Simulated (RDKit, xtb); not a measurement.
**SnN2H2ClF+: from the formula to a structure**

Given the formula SnN2H2ClF+ (charge +1, odd number of electrons) and nothing else, which arrangement of the atoms is the most stable in the gas at 298.15 K, and what are its properties?

The funnel: GFN2-xTB relaxations, single points with a density functional, relaxations at B3LYP-D3(BJ)/def2-SVP, harmonic vibrations, and a last energy at a higher level. All values are calculated.

## (1) Candidates

All bonding patterns within simple valence rules are listed by program: one Lewis structure each, at most two rings and one unusual centre or charged pair. O–O, O–halogen and N–halogen bonds and N–N–N chains are not drawn. That gives 4 candidates.

| label | SMILES | spin |
| --- | --- | --- |
| c148 | N=[NH+][Sn]([F])[Cl] | doublet |
| c533 | [F][Sn@]1([Cl])[N][NH2+]1 | doublet |
| c601 | [NH2+]=[N][Sn]([F])[Cl] | doublet |
| c855 | [N]=[NH+][Sn@H]([F])[Cl] | doublet |

Candidates are built by distance geometry, with a force field where one applies, in up to four conformers (letters a to d). 2 starts with atoms placed at random are added, to find patterns that the rules miss.

## (2) Search with GFN2-xTB

All 11 starts are relaxed the same way. One of them, c449 (atoms placed at random), in full:

start.xyz reads:

```xyz
7
c449
Cl     1.247700    -0.324870    -1.138590
F     -0.039700    -0.900800     0.892700
N     -1.240480     1.402990    -0.965520
N     -0.428300     0.522180     0.740810
Sn    -1.914990    -0.466570    -0.491400
H      0.037140    -1.250300    -1.401250
H      1.981790     0.719120    -0.004150
```

The run is started by

```
$ xtb start.xyz --gfn 2 --opt --chrg 1 --uhf 1
```

What it wrote:

```text
* xtb version 6.7.1
   ID    Z sym.   atoms
    1   17 Cl     1
    2    9 F      2
    3    7 N      3, 4
    4   50 Sn     5
    5    1 H      6, 7

           -------------------------------------------------
          |                Calculation Setup                |
           -------------------------------------------------

          program call               : xtb start.xyz --gfn 2 --opt --chrg 1 --uhf 1
          coordinate file            : start.xyz
          omp threads                :                     2

molecular fragmentation (1/2 indicates fragments):
1222211
# atoms in fragment 1/2:     3     4
 fragment masses (1/2) :       37.47      165.72
CMA distance (Bohr)    :   5.442
constraining FC (au)   :  0.0500

           -------------------------------------------------
          |                 G F N 2 - x T B                 |
           -------------------------------------------------

      * Hamiltonian:
        H0-scaling (s, p, d)           1.850000    2.230000    2.230000
        zeta-weighting                 0.500000
      * Dispersion:
        s8                             2.700000
        a1                             0.520000
        a2                             5.000000
        s9                             5.000000
      * Repulsion:
        kExp                           1.500000    1.000000
        rExp                           1.000000
      * Coulomb:
        alpha                          2.000000
        third order                    shell-resolved
        anisotropic                    true
        a3                             3.000000
        a5                             4.000000
        cn-shift                       1.200000
        cn-exp                         4.000000
        max-rad                        5.000000

[... 17 lines left out ...]
          :  -> wf. convergence          0.1000000E-03 e    :
[... 41 lines left out ...]
         :: total energy             -17.374869664000 Eh    ::
[... 40 lines left out ...]
          :   grad. convergence          0.1000000E-02 Eh/α :
[... 44 lines left out ...]
 * total energy  :   -17.4450376 Eh     change       -0.7016789E-01 Eh
[... 33 lines left out ...]
 * total energy  :   -17.6183428 Eh     change       -0.8046329E-01 Eh
[... 33 lines left out ...]
 * total energy  :   -17.6626412 Eh     change       -0.8007797E-02 Eh
[... 33 lines left out ...]
 * total energy  :   -17.5955652 Eh     change        0.6710196E-01 Eh
[... 33 lines left out ...]
 * total energy  :   -17.6859142 Eh     change       -0.1168566E-01 Eh
[... 33 lines left out ...]
 * total energy  :   -17.7322813 Eh     change       -0.2658928E-01 Eh
[... 33 lines left out ...]
 * total energy  :   -17.7854942 Eh     change       -0.2513960E-01 Eh
[... 33 lines left out ...]
 * total energy  :   -17.7953036 Eh     change       -0.5244071E-02 Eh
[... 33 lines left out ...]
 * total energy  :   -17.7984775 Eh     change       -0.7437748E-03 Eh
[... 33 lines left out ...]
 * total energy  :   -17.8018236 Eh     change       -0.9636699E-03 Eh
[... 44 lines left out ...]
 * total energy  :   -17.8039030 Eh     change       -0.8453515E-03 Eh
[... 33 lines left out ...]
 * total energy  :   -17.8047611 Eh     change       -0.2775904E-03 Eh
[... 33 lines left out ...]
 * total energy  :   -17.8050935 Eh     change       -0.1616585E-03 Eh
[... 33 lines left out ...]
 * total energy  :   -17.8053024 Eh     change       -0.9535263E-04 Eh
[... 33 lines left out ...]
 * total energy  :   -17.8054217 Eh     change       -0.3554370E-04 Eh
[... 33 lines left out ...]
 * total energy  :   -17.8054463 Eh     change       -0.3298382E-05 Eh
[... 7 lines left out ...]
 total energy gain   :        -0.4305767 Eh     -270.1909 kcal/mol
[... 49 lines left out ...]
          |                Final Singlepoint                |
[... 19 lines left out ...]
          :  -> wf. convergence          0.1000000E-03 e    :
[... 39 lines left out ...]
         :: total energy             -17.805446333177 Eh    ::
[... 34 lines left out ...]
     #   Z          covCN         q      C6AA      α(0)
     1  17 Cl       0.977    -0.176   104.693    15.654
     2   9 F        0.695    -0.306    12.407     4.159
     3   7 N        1.674     0.005    21.706     6.881
     4   7 N        1.830     0.079    20.518     6.712
     5  50 Sn       1.390     0.742   439.129    45.479
     6   1 H        0.844     0.366     0.548     1.160
     7   1 H        0.981     0.290     0.736     1.341

 Mol. C6AA /au·bohr⁶  :       2004.019005
 Mol. C8AA /au·bohr⁸  :     129058.779830
 Mol. α(0) /au        :         81.386052

Wiberg/Mayer (AO) data.
largest (>0.10) Wiberg bond orders for each atom

 ---------------------------------------------------------------------------
     #   Z sym  total        # sym  WBO       # sym  WBO       # sym  WBO
 ---------------------------------------------------------------------------
     1  17 Cl   1.206 --     6 H    0.858     7 H    0.160
     2   9 F    1.237 --     5 Sn   1.203
     3   7 N    3.234 --     4 N    2.396     5 Sn   0.733
     4   7 N    3.321 --     3 N    2.396     7 H    0.691     5 Sn   0.143
     5  50 Sn   2.154 --     2 F    1.203     3 N    0.733     4 N    0.143
     6   1 H    0.866 --     1 Cl   0.858
     7   1 H    0.913 --     4 N    0.691     1 Cl   0.160
 ---------------------------------------------------------------------------

Topologies differ in total number of bonds
Writing topology from bond orders to xtbtopo.mol

molecular dipole:
                 x           y           z       tot (Debye)
 q only:       -2.443       0.610      -0.802
   full:       -3.378       0.415      -1.334       9.292
molecular quadrupole (traceless):
                xx          xy          yy          xz          yz          zz
 q only:       15.138      -4.541      -6.739       6.143      -0.238      -8.399
  q+dip:       33.403      -7.782     -16.919       9.226      -0.227     -16.484
   full:       29.483      -6.787     -17.567       7.254      -1.736     -11.916

           -------------------------------------------------
          |                Geometry Summary                 |
           -------------------------------------------------

      molecular mass/u    :      203.1907412
   center of mass at/Å    :       -1.3265082      -0.0150373      -0.5674184
  moments of inertia/u·Å² :        0.1267136E+03   0.6788311E+03   0.7981640E+03
rotational constants/cm⁻¹ :        0.1330373E+00   0.2483332E-01   0.2112051E-01

 * 2 selected distances

     #   Z          #   Z                                           value/Å
     3   7 N        4   7 N                                       1.1558938 (min)
     1  17 Cl       6   1 H                                       1.2882424 (max)

 * 2 distinct bonds (by element types)

   Z      Z             #   av. dist./Å        max./Å        min./Å
   7 N    7 N           1     1.1558938     1.1558938     1.1558938
   1 H   17 Cl          1     1.2882424     1.2882424     1.2882424

optimized geometry written to: xtbopt.xyz

           -------------------------------------------------
          | TOTAL ENERGY              -17.805446333177 Eh   |
          | GRADIENT NORM               0.000732114847 Eh/α |
          | HOMO-LUMO GAP               0.380657004774 eV   |
           -------------------------------------------------

------------------------------------------------------------------------
------------------------------------------------------------------------
 total:
 * wall-time:     0 d,  0 h,  0 min,  0.120 sec
 *  cpu-time:     0 d,  0 h,  0 min,  0.227 sec
 * ratio c/w:     1.902 speedup
 SCF:
 * wall-time:     0 d,  0 h,  0 min,  0.010 sec
 *  cpu-time:     0 d,  0 h,  0 min,  0.019 sec
 * ratio c/w:     1.958 speedup
 ANC optimizer:
 * wall-time:     0 d,  0 h,  0 min,  0.103 sec
 *  cpu-time:     0 d,  0 h,  0 min,  0.197 sec
 * ratio c/w:     1.906 speedup
```

It took 0.14 s on 2 threads of Intel Xeon 6975P-C (Granite Rapids), shared host.

## (3) What the search left

11 of the 11 relaxations converged; 3 ended on a minimum already found. 8 distinct structures remain:

| label | start | SMILES after | spin | energy (kcal/mol) | note |
| --- | --- | --- | --- | --- | --- |
| c148c | drawn | [F][Sn][Cl].[NH][NH] ‡ | doublet | 0.0 | fell apart |
| c332 | random | [FH].[NH][N][Sn][Cl] ‡ | doublet | 0.3 | fell apart |
| c148a | drawn | [F][Sn][Cl].[NH][NH] ‡ | doublet | 8.1 | fell apart |
| c148b | drawn | [F][Sn][Cl].[NH][NH] ‡ | doublet | 8.2 | fell apart |
| c601a | drawn | [F][Sn][Cl].[N][NH2] ‡ | doublet | 10.9 | fell apart |
| c533b | drawn | [F][Sn][Cl].[N][NH2] ‡ | doublet | 11.6 | fell apart |
| c449 | random | [ClH].[NH][N][Sn][F] ‡ | doublet | 13.5 | fell apart |
| c855a | drawn | [Cl][Sn].[FH].[H].[N][N] ‡ | doublet | 28.8 | fell apart |

‡ marks the bonded skeleton alone, with all bonds drawn single: no Lewis structure was assigned that passes a check against the bond lengths.

GFN2-xTB has no spin polarisation, so it can't rank spin states and is rough for open shells.

## (4) Summary of results

```
quantity       value
 outcome  no ranking
```

The search found 8 minima, but no screening run finished. The search gives no answer.
